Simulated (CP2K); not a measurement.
**GFN1-xTB run of Si2H4O2 (SMILES O[Si]O[SiH3])**

What is the energy change on altering one bond length of Si2H4O2 at GFN1-xTB? 

Program for the calculation: CP2K 2026.2.

2 further runs of the same task are left out: 2 set aside as unsound or not needed.

### 1 The structure to begin with

Si2H4O2: 8 atoms, total charge 0, spin state singlet. As SMILES, `O[Si]O[SiH3]`. Geometry: relaxed at GFN2-xTB. This is one conformer, not always the lowest.

Bond lengths: O1–Si2 1.616 Å, Si2–O3 1.638 Å, O3–Si4 1.613 Å, O1–H5 0.960 Å, Si4–H6 1.461 Å, Si4–H7 1.460 Å, Si4–H8 1.470 Å. Angles: O1–Si2–O3 105.0°, Si2–O3–Si4 157.0°, Si2–O1–H5 126.9°, O3–Si4–H6 105.4°, O3–Si4–H7 105.4°, O3–Si4–H8 110.2°, H6–Si4–H7 114.4°, H6–Si4–H8 110.6°, H7–Si4–H8 110.6°.

### 2 A single-point energy at GFN1-xTB

File job.inp:

```
&FORCE_EVAL
    METHOD QUICKSTEP
    &DFT
        CHARGE 0
        MULTIPLICITY 1
        &QS
            METHOD XTB
            EPS_DEFAULT 1.0E-10
            &XTB
                GFN_TYPE TBLITE
                &TBLITE
                    METHOD GFN1
                &END TBLITE
                CHECK_ATOMIC_CHARGES F
            &END XTB
        &END QS
        &POISSON
            PERIODIC NONE
            POISSON_SOLVER ANALYTIC
        &END POISSON
        &SCF
            SCF_GUESS ATOMIC
            EPS_SCF 1.0E-07
            MAX_SCF 150
            ADDED_MOS 4
            &DIAGONALIZATION
                ALGORITHM STANDARD
            &END DIAGONALIZATION
            &MIXING
                METHOD DIRECT_P_MIXING
                ALPHA 0.4
            &END MIXING
            &SMEAR ON
                METHOD FERMI_DIRAC
                ELECTRONIC_TEMPERATURE [K] 300
            &END SMEAR
        &END SCF
        &PRINT
            &MOMENTS
                PERIODIC F
                REFERENCE COM
                MAX_MOMENT 1
            &END MOMENTS
            &MO ON
                ENERGIES T
                OCCUPATION_NUMBERS T
                NDIGITS 6
                &EACH
                    QS_SCF 0
                &END EACH
                ADD_LAST NUMERIC
            &END MO
            &HIRSHFELD OFF
            &END HIRSHFELD
        &END PRINT
    &END DFT
    &SUBSYS
        &CELL
            ABC [angstrom] 12.4 13.7 13.9
            PERIODIC NONE
        &END CELL
        &COORD
            UNIT bohr
            O     -0.8818785     2.7331109    -3.5202574
            Si    -0.6933594     3.7945134    -0.6633884
            O     -0.0767229     1.3082763     1.0729865
            Si     0.4722804    -1.6286227     1.6735037
            H     -0.6727992     1.0146695    -4.0596797
            H     -1.5546210    -2.4190195     3.3723108
            H      2.9913231    -1.6896797     2.7987600
            H      0.4157964    -3.1132482    -0.6741976
        &END COORD
        &TOPOLOGY
            &CENTER_COORDINATES
            &END CENTER_COORDINATES
        &END TOPOLOGY
    &END SUBSYS
&END FORCE_EVAL

&GLOBAL
    PROJECT_NAME job
    RUN_TYPE ENERGY
    PRINT_LEVEL MEDIUM
&END GLOBAL
```

Launch:

```
OMP_NUM_THREADS=1 cp2k.psmp -i job.inp -o job.out
```

Log:

```text
CP2K| version string:                                       CP2K version 2026.2
[...]
 GLOBAL| Method name                                                        CP2K
[...]
 GLOBAL| Run type                                                         ENERGY
[...]
                             - Atoms:                                          8
[...]
                             - Spherical basis functions:                     34
[...]
 Number of electrons:                                                         24
[...]
  *** SCF run converged in    14 steps ***
[...]
  Fermi energy:                                                -0.24292556381076
[...]
 TB_DIPOLE| Moment [Debye]         -0.14255994       0.60671573      -0.37369905
 TB_DIPOLE| Derivative [a.u.]       0.00000000       0.00000000       0.00000000
[...]
 ENERGY| Total FORCE_EVAL ( QS ) energy [hartree]            -15.452099975127286
[...]
```

Wall time 0.44 s (1 thread of Arm Neoverse N1, shared host); peak memory 0.14 GiB.

### 3 The distorted shape at the same level

File qs.inp:

```
&GLOBAL
   PROJECT qs
   RUN_TYPE ENERGY
   PRINT_LEVEL MEDIUM
&END GLOBAL

&FORCE_EVAL
   METHOD QUICKSTEP
   &DFT
      CHARGE 0
      MULTIPLICITY 1
      # Quickstep
      &QS
         METHOD XTB
         EPS_DEFAULT 1.0E-10
         &XTB
            GFN_TYPE TBLITE
            &TBLITE
               METHOD GFN1
            &END TBLITE
            CHECK_ATOMIC_CHARGES F
         &END XTB
      &END QS
      &POISSON
         PERIODIC NONE
         POISSON_SOLVER ANALYTIC
      &END POISSON
      &SCF
         SCF_GUESS ATOMIC
         EPS_SCF 1.0E-07
         MAX_SCF 150
         ADDED_MOS 4
         &DIAGONALIZATION
            ALGORITHM STANDARD
         &END DIAGONALIZATION
         &MIXING
            METHOD DIRECT_P_MIXING
            ALPHA 0.4
         &END MIXING
         &SMEAR ON
            METHOD FERMI_DIRAC
            ELECTRONIC_TEMPERATURE [K] 300
         &END SMEAR
      &END SCF
      &PRINT
         &MOMENTS
            PERIODIC F
            REFERENCE COM
            MAX_MOMENT 1
         &END MOMENTS
         &MO ON
            ENERGIES T
            OCCUPATION_NUMBERS T
            NDIGITS 6
            &EACH
               QS_SCF 0
            &END EACH
            ADD_LAST NUMERIC
         &END MO
         &HIRSHFELD OFF
         &END HIRSHFELD
      &END PRINT
   &END DFT
   # atoms, cell and kinds
   &SUBSYS
      # box in angstrom
      &CELL
         ABC [angstrom] 12.6 13.7 14.1
         PERIODIC NONE
      &END CELL
      &COORD
         UNIT bohr
         O     -0.4764926     2.8911922    -3.8600226
         Si    -0.2879735     3.9525946    -1.0031536
         O      0.3286631     1.4663576     0.7332213
         Si     0.8776663    -1.4705414     1.3337385
         H     -0.2674133     1.1727508    -4.3994449
         H     -1.5546210    -2.4190195     3.3723108
         H      3.3967090    -1.5315985     2.4589948
         H      0.8211824    -2.9551669    -1.0139628
      &END COORD
      &TOPOLOGY
         &CENTER_COORDINATES
         &END CENTER_COORDINATES
      &END TOPOLOGY
   &END SUBSYS
&END FORCE_EVAL
```

Launch:

```
OMP_NUM_THREADS=1 cp2k.psmp -i qs.inp > qs.out 2>&1
```

Log:

```text
CP2K| version string:                                       CP2K version 2026.2
[...]
 GLOBAL| Method name                                                        CP2K
[...]
 GLOBAL| Run type                                                         ENERGY
[...]
                             - Atoms:                                          8
[...]
                             - Spherical basis functions:                     34
[...]
 Number of electrons:                                                         24
[...]
  *** SCF run converged in    15 steps ***
[...]
  Fermi energy:                                                -0.24368341157147
[...]
 TB_DIPOLE| Moment [Debye]          0.20061582       0.72419907      -0.65533185
 TB_DIPOLE| Derivative [a.u.]       0.00000000       0.00000000       0.00000000
[...]
 ENERGY| Total FORCE_EVAL ( QS ) energy [hartree]            -15.432875030152797
[...]
```

It took 0.46 s on 1 thread of Arm Neoverse N1, shared host; peak memory 0.14 GiB.

### 4 Summary of results

At GFN1-xTB:

| quantity | value |
| --- | --- |
| first shape: total energy | -15.45210 Eh |
| first shape: dipole moment (from atomic charges alone) | 0.73 D |
| first shape: HOMO energy | -10.27 eV |
| first shape: LUMO energy | -5.71 eV |
| first shape: HOMO–LUMO gap | 4.56 eV |
| distorted shape: total energy | -15.43288 Eh |
| distorted shape: dipole moment (from atomic charges alone) | 1.00 D |
| distorted shape: HOMO energy | -10.28 eV |
| distorted shape: LUMO energy | -5.74 eV |
| distorted shape: HOMO–LUMO gap | 4.55 eV |
| energy change with the Si4–H6 bond stretched from 1.461 to 1.753 Å | 0.523 eV |

With the Si4–H6 bond stretched from 1.461 to 1.753 Å the energy rises by 0.52 eV (50.5 kJ/mol). The first shape isn't relaxed at this level, so the change isn't measured from a minimum. The dipole (first shape) comes from point charges on the atoms alone, without atomic dipoles, so it is partial. The dipole (distorted shape) comes from point charges on the atoms alone, without atomic dipoles, so it is partial.
